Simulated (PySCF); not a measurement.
# H4PtS4 (-2): ligand-field states, part 3 of 3

PySCF 2.14.0. Atoms count from 0.

### 8 Ligand-field states: state-averaged CASSCF (angle to the S4 axis at 80°) in water

What the job is given:

```
{"job": {"kind": "lf", "basis": {"metal": "x2c-TZVPall", "ligand": "x2c-SVPall"}, "nevpt": true, "solvent": "water", "reuse": true}, "charge": -2, "metal": "Pt", "open_shell": "d8"}
Pt     0.000000     0.000000     0.000000
S      1.685201     1.685201     0.420229
H      0.925912     2.792673     0.463641
S     -1.685201    -1.685201     0.420229
H     -0.925912    -2.792673     0.463641
S     -1.685201     1.685201    -0.420229
H     -2.792673     0.925912    -0.463641
S      1.685201    -1.685201    -0.420229
H      2.792673    -0.925912    -0.463641
```

With the program's defaults for keys left out, this is: state-averaged CASSCF of the metal d shell, SC-NEVPT2 on the averaged canonical orbitals, state-interaction spin-orbit coupling.

Log:

```text
basis functions 173, electrons 148, active (8e, 5o)
start from the orbitals of the previous structure
stage 1: DIIS on the effective Fock matrix, level shift 0.30
cycle   1  E = -20007.4977630111  dE = -2.001e+04  max|g| = 8.232e+01
cycle   2  E = -20009.2766435224  dE = -1.779e+00  max|g| = 3.366e-01
cycle   3  E = -20009.4334768726  dE = -1.568e-01  max|g| = 1.441e-01
cycle   4  E = -20009.4655226630  dE = -3.205e-02  max|g| = 7.686e-02
cycle   5  E = -20009.4728204105  dE = -7.298e-03  max|g| = 4.454e-02
cycle   6  E = -20009.4754519739  dE = -2.632e-03  max|g| = 2.459e-02
cycle   7  E = -20009.4762307208  dE = -7.787e-04  max|g| = 1.502e-02
cycle   8  E = -20009.4765230734  dE = -2.924e-04  max|g| = 9.691e-03
cycle   9  E = -20009.4768718597  dE = -3.488e-04  max|g| = 6.499e-03
cycle  10  E = -20009.4769374863  dE = -6.563e-05  max|g| = 4.054e-03
cycle  11  E = -20009.4769528876  dE = -1.540e-05  max|g| = 2.389e-03
cycle  12  E = -20009.4769551088  dE = -2.221e-06  max|g| = 1.410e-03
cycle  13  E = -20009.4769544227  dE =  6.861e-07  max|g| = 1.230e-03
cycle  14  E = -20009.4769550919  dE = -6.692e-07  max|g| = 1.237e-03
cycle  15  E = -20009.4769553656  dE = -2.737e-07  max|g| = 1.242e-03
cycle  16  E = -20009.4769565859  dE = -1.220e-06  max|g| = 1.156e-03
cycle  17  E = -20009.4769568050  dE = -2.191e-07  max|g| = 1.185e-03
cycle  18  E = -20009.4769572153  dE = -4.103e-07  max|g| = 1.174e-03
cycle  19  E = -20009.4769575917  dE = -3.764e-07  max|g| = 1.158e-03
cycle  20  E = -20009.4769580691  dE = -4.773e-07  max|g| = 1.115e-03
cycle  21  E = -20009.4769596104  dE = -1.541e-06  max|g| = 9.236e-04
cycle  22  E = -20009.4769585557  dE =  1.055e-06  max|g| = 1.067e-03
cycle  23  E = -20009.4769564920  dE =  2.064e-06  max|g| = 1.292e-03
cycle  24  E = -20009.4769503671  dE =  6.125e-06  max|g| = 1.810e-03
cycle  25  E = -20009.4769370708  dE =  1.330e-05  max|g| = 2.599e-03
cycle  26  E = -20009.4769027757  dE =  3.430e-05  max|g| = 3.962e-03
stage 2: quasi-Newton rotations from the point of smallest gradient
cycle  28  E = -20009.4769622658  dE = -2.655e-06  max|g| = 4.146e-04
cycle  29  E = -20009.4769629782  dE = -7.124e-07  max|g| = 4.221e-04
cycle  30  E = -20009.4769631845  dE = -2.064e-07  max|g| = 8.012e-05
cycle  31  E = -20009.4769631915  dE = -6.996e-09  max|g| = 2.401e-05
cycle  32  E = -20009.4769631927  dE = -1.131e-09  max|g| = 5.622e-06
converged average energy = -20009.4769631927

 mult deg   label        CASSCF/cm-1   NEVPT2/cm-1
   1   1   1A                  0.0           0.0
   3   2   3E              11178.0       19305.6
   3   1   3B              12781.1       24871.7
   1   2   1E              19315.8       25780.7
   1   1   1B              19808.9       30483.5
   3   1   3A              19987.4       31571.0
   1   1   1A              25439.2       36057.8
   3   1   3A              34604.3       46533.8
   3   2   3E              36462.0       52651.4
   1   1   1B              41103.6       53450.4
   1   1   1B              44169.4       54833.7
   3   2   3E              44190.5       58125.7
   1   1   1A              47760.5       59784.2
   3   1   3B              40534.8       59853.5
   1   2   1E              48920.7       63436.4
   1   2   1E              49770.0       63594.2
   1   1   1B              50825.9       67534.3
   1   1   1A              55260.1       72659.9
   1   1   1A              69756.9       81361.4

spin-orbit levels / cm-1
      0.00  x1  1A 0.95
  17425.46  x1  3E 0.91 3A 0.06
  17460.95  x1  3E 0.96
  18170.60  x2  3E 0.81 3B 0.15
  18756.92  x1  3E 0.66 3B 0.33
  20388.05  x1  3E 0.83 1B 0.16
  22745.81  x2  1E 0.54 3B 0.38 3E 0.03
  29112.45  x1  3B 0.66 3E 0.32
  30499.71  x2  3B 0.45 1E 0.37 3E 0.14
  32851.02  x1  1B 0.81 3E 0.15
  33228.65  x1  3A 0.88 3E 0.04 3E 0.03
  33340.41  x2  3A 0.91 1E 0.06
  37598.78  x1  1A 0.96
  44787.14  x1  3A 0.75 3E 0.21
  45491.21  x2  3A 0.75 3E 0.15 1E 0.04
  48499.16  x1  3E 0.53 1B 0.30 3B 0.12
  49550.48  x1  1B 0.59 3E 0.40
  53519.28  x1  3E 0.95
  54073.36  x2  3E 0.63 3B 0.17 3A 0.16
  54533.47  x1  3E 0.95
  54811.79  x1  3E 0.68 3A 0.19 3E 0.04
  56903.33  x1  3E 0.69 1A 0.22 1A 0.06
  57582.16  x1  3E 0.35 1B 0.30 3B 0.21
  59193.68  x2  3E 0.67 3B 0.11 1E 0.09
  60058.19  x1  3E 0.59 1B 0.34 3B 0.05
  60773.28  x2  3B 0.40 3E 0.27 1E 0.19
  60823.61  x1  3E 0.97
  63152.53  x1  1A 0.73 3E 0.15 3A 0.05
  63227.83  x1  3E 0.49 1B 0.36 1B 0.13
  65353.79  x2  1E 0.64 1E 0.32
```

It took 22 s on 1 thread of Arm Neoverse V2, shared host; peak memory 0.55 GiB.

Warnings kept with the result: strongly covalent, metal-shell active space is small for this complex.

From this job:

| quantity | value |
| --- | --- |
| spin-orbit constant ζ | 3777 cm⁻¹ |

Powder susceptibility:

| T (K) | χT (cm³ K/mol) | μ(eff) |
| --- | --- | --- |
| 2 | 0.000 | 0.02 |
| 20 | 0.001 | 0.07 |
| 100 | 0.003 | 0.14 |
| 300 | 0.008 | 0.25 |

### 9 Ligand-field states: state-averaged CASSCF (angle to the S4 axis at 90°) in water

What the job is given:

```
{"job": {"kind": "lf", "basis": {"metal": "x2c-TZVPall", "ligand": "x2c-SVPall"}, "nevpt": true, "solvent": "water", "reuse": true}, "charge": -2, "metal": "Pt", "open_shell": "d8"}
Pt     0.000000     0.000000     0.000000
S      1.711198     1.711198     0.000000
H      0.954594     2.821356     0.000000
S     -1.711198    -1.711198     0.000000
H     -0.954594    -2.821356     0.000000
S     -1.711198     1.711198     0.000000
H     -2.821356     0.954594     0.000000
S      1.711198    -1.711198     0.000000
H      2.821356    -0.954594     0.000000
```

Level: state-averaged CASSCF of the metal d shell, SC-NEVPT2 on the averaged canonical orbitals, state-interaction spin-orbit coupling.

Log:

```text
basis functions 173, electrons 148, active (8e, 5o)
start from the orbitals of the previous structure
stage 1: DIIS on the effective Fock matrix, level shift 0.30
cycle   1  E = -20006.2847408575  dE = -2.001e+04  max|g| = 1.181e+02
cycle   2  E = -20009.1387559696  dE = -2.854e+00  max|g| = 5.103e-01
cycle   3  E = -20009.3882791516  dE = -2.495e-01  max|g| = 2.109e-01
cycle   4  E = -20009.4404114617  dE = -5.213e-02  max|g| = 1.163e-01
cycle   5  E = -20009.4555989942  dE = -1.519e-02  max|g| = 6.842e-02
cycle   6  E = -20009.4611468081  dE = -5.548e-03  max|g| = 3.684e-02
cycle   7  E = -20009.4631707005  dE = -2.024e-03  max|g| = 2.378e-02
cycle   8  E = -20009.4640556258  dE = -8.849e-04  max|g| = 1.447e-02
cycle   9  E = -20009.4645550444  dE = -4.994e-04  max|g| = 8.910e-03
cycle  10  E = -20009.4646777487  dE = -1.227e-04  max|g| = 5.605e-03
cycle  11  E = -20009.4647254959  dE = -4.775e-05  max|g| = 3.348e-03
cycle  12  E = -20009.4647369919  dE = -1.150e-05  max|g| = 2.114e-03
cycle  13  E = -20009.4647416935  dE = -4.702e-06  max|g| = 1.779e-03
cycle  14  E = -20009.4647454843  dE = -3.791e-06  max|g| = 1.496e-03
cycle  15  E = -20009.4647487716  dE = -3.287e-06  max|g| = 1.459e-03
cycle  16  E = -20009.4647490396  dE = -2.680e-07  max|g| = 1.348e-03
cycle  17  E = -20009.4647480227  dE =  1.017e-06  max|g| = 1.265e-03
cycle  18  E = -20009.4647464799  dE =  1.543e-06  max|g| = 1.546e-03
cycle  19  E = -20009.4647437945  dE =  2.685e-06  max|g| = 1.860e-03
cycle  20  E = -20009.4647320579  dE =  1.174e-05  max|g| = 2.583e-03
cycle  21  E = -20009.4646984223  dE =  3.364e-05  max|g| = 3.830e-03
cycle  22  E = -20009.4645924100  dE =  1.060e-04  max|g| = 6.223e-03
cycle  23  E = -20009.4642562638  dE =  3.361e-04  max|g| = 1.073e-02
cycle  24  E = -20009.4632096043  dE =  1.047e-03  max|g| = 1.877e-02
cycle  25  E = -20009.4600832355  dE =  3.126e-03  max|g| = 3.211e-02
stage 2: quasi-Newton rotations from the point of smallest gradient
cycle  27  E = -20009.4647574854  dE = -9.463e-06  max|g| = 6.251e-04
cycle  28  E = -20009.4647600618  dE = -2.576e-06  max|g| = 1.504e-04
cycle  29  E = -20009.4647601172  dE = -5.539e-08  max|g| = 7.388e-05
cycle  30  E = -20009.4647601290  dE = -1.185e-08  max|g| = 5.792e-05
cycle  31  E = -20009.4647601326  dE = -3.631e-09  max|g| = 8.708e-06
converged average energy = -20009.4647601326

 mult deg   label        CASSCF/cm-1   NEVPT2/cm-1
   1   1   1Ag                 0.0           0.0
   3   2   3Eg             13934.4       22753.4
   3   1   3Bg             15338.3       28863.1
   1   2   1Eg             21843.3       29132.5
   1   1   1Bg             21914.9       34060.9
   3   1   3Ag             22112.0       34080.3
   1   1   1Ag             27346.1       38408.5
   3   1   3Ag             40735.9       53861.0
   3   2   3Eg             42035.4       59436.3
   1   1   1Bg             47514.5       61630.9
   1   1   1Bg             50484.9       62318.1
   3   2   3Eg             50366.9       65862.7
   3   1   3Bg             45845.4       66766.8
   1   1   1Ag             53975.9       67629.2
   1   2   1Eg             54327.5       69806.0
   1   2   1Eg             56622.3       72236.1
   1   1   1Bg             56411.1       74089.0
   1   1   1Ag             61249.3       80331.8
   1   1   1Ag             75871.5       88922.2

spin-orbit levels / cm-1
      0.00  x1  1Ag 0.96
  20713.11  x1  3Eg 0.91 3Ag 0.06
  20769.54  x1  3Eg 0.96
  21610.48  x2  3Eg 0.82 3Bg 0.13 3Ag 0.03
  22394.35  x1  3Eg 0.68 3Bg 0.31
  23882.03  x1  3Eg 0.83 1Bg 0.16
  26248.49  x2  1Eg 0.56 3Bg 0.37 3Ag 0.04
  32980.73  x1  3Bg 0.68 3Eg 0.31
  34200.05  x2  3Bg 0.47 1Eg 0.30 3Eg 0.15
  35847.61  x1  3Ag 0.89 3Eg 0.05
  36001.03  x2  3Ag 0.86 1Eg 0.11
  36505.56  x1  1Bg 0.82 3Eg 0.16
  39967.99  x1  1Ag 0.96 3Eg 0.03
  51801.87  x1  3Ag 0.72 3Eg 0.24
  52630.51  x2  3Ag 0.74 3Eg 0.17 1Eg 0.04
  55508.06  x1  3Eg 0.54 1Bg 0.28 3Bg 0.13
  57288.01  x1  1Bg 0.59 3Eg 0.40
  60090.94  x1  3Eg 0.96
  60885.98  x2  3Eg 0.63 3Ag 0.18 3Bg 0.16
  61373.44  x1  3Eg 0.94 3Eg 0.03
  61526.83  x1  3Eg 0.66 3Ag 0.21 3Eg 0.04
  64711.75  x1  3Eg 0.69 1Ag 0.22 1Ag 0.07
  64729.24  x1  1Bg 0.34 3Eg 0.30 3Bg 0.21
  66337.73  x2  3Eg 0.37 3Bg 0.28 1Eg 0.21
  67686.40  x1  3Eg 0.64 1Bg 0.30 3Bg 0.06
  68049.64  x2  3Eg 0.57 3Bg 0.23 1Eg 0.13
  68672.31  x1  3Eg 0.98
  71129.87  x1  1Ag 0.72 3Eg 0.15 3Ag 0.05
  71456.14  x1  3Eg 0.47 1Bg 0.37 1Bg 0.14
  72404.85  x1  3Bg 0.60 3Eg 0.31 1Bg 0.08
```

Run time: 21 s. Hardware: 1 thread of Arm Neoverse V2, shared host; peak memory 0.55 GiB.

Warnings kept with the result: an active orbital is not mainly the metal shell.


### 10 Ligand field across the series

From the NEVPT2 states (cm⁻¹; the spread is that of the fitted one-electron ligand-field levels):

| step | setting | ground state | next state | orbital spread | Racah B | ζ | μ(eff), 300 K |
| --- | --- | --- | --- | --- | --- | --- | --- |
| 2 | as given | 3E | 3A at 3213 | 16427 | 592 | 3549 | 2.37 |
| 3 | angle to the S4 axis at 45 | 3A | 1B at 4563 | 16239 | 568 | 3515 | 2.93 |
| 4 | angle to the S4 axis at 50 | 3A | 3E at 811 | 14719 | 588 | 3534 | 2.57 |
| 5 | angle to the S4 axis at 60 | 1A | 3E at 845 | 22163 | 682 | 3571 | 1.56 |
| 6 | angle to the S4 axis at 65 | 1A | 3E at 5796 | 25954 | 680 | 3606 | 0.53 |
| 7 | angle to the S4 axis at 72 | 1A | 3E at 12756 | 31282 | 678 | 3673 | 0.30 |
| 8 | angle to the S4 axis at 80 | 1A | 3E at 19306 | 36515 | 697 | 3777 | 0.25 |

### 11 Outcome

The summary covers parts 1 to 3.

| quantity | value |
| --- | --- |
| spin-orbit constant ζ (step 2, state-averaged CASSCF in water) | 3549 cm⁻¹ |
| ground multiplicity, μ(eff) at 300 K (step 2, 4 donors at 2.42 Å) | 3, 2.37 μB |
| ground multiplicity, μ(eff) at 300 K (step 3, 4 donors at 2.42 Å) | 3, 2.93 μB |
| ground multiplicity, μ(eff) at 300 K (step 4, 4 donors at 2.42 Å) | 3, 2.57 μB |
| ground multiplicity, μ(eff) at 300 K (step 5, 4 donors at 2.42 Å) | 1, 1.56 μB |
| ground multiplicity, μ(eff) at 300 K (step 6, 4 donors at 2.42 Å) | 1, 0.53 μB |
| ground multiplicity, μ(eff) at 300 K (step 7, 4 donors at 2.42 Å) | 1, 0.30 μB |
| ground multiplicity, μ(eff) at 300 K (step 8, 4 donors at 2.42 Å) | 1, 0.25 μB |

In step 2, χT goes from 0.00 at 2 K to 0.70 cm³ K/mol at 300 K, as higher levels fill or mix in. In step 5 the ground spin is not settled: NEVPT2 puts multiplicity 1 lowest, 845 cm⁻¹ below multiplicity 3, and CASSCF favours 3. Step 9 is set aside: its active space failed the test for the metal's shell. The spread of the ligand-field levels runs from 14719 cm⁻¹ (angle to the S4 axis at 50) to 36515 cm⁻¹ (angle to the S4 axis at 80); μ(eff) at 300 K: 0.25 to 2.93 μB; the ground multiplicity changes (3, 1). The bonding is strongly covalent, and an active space of the metal's shell alone is small for it, so these values are rough.
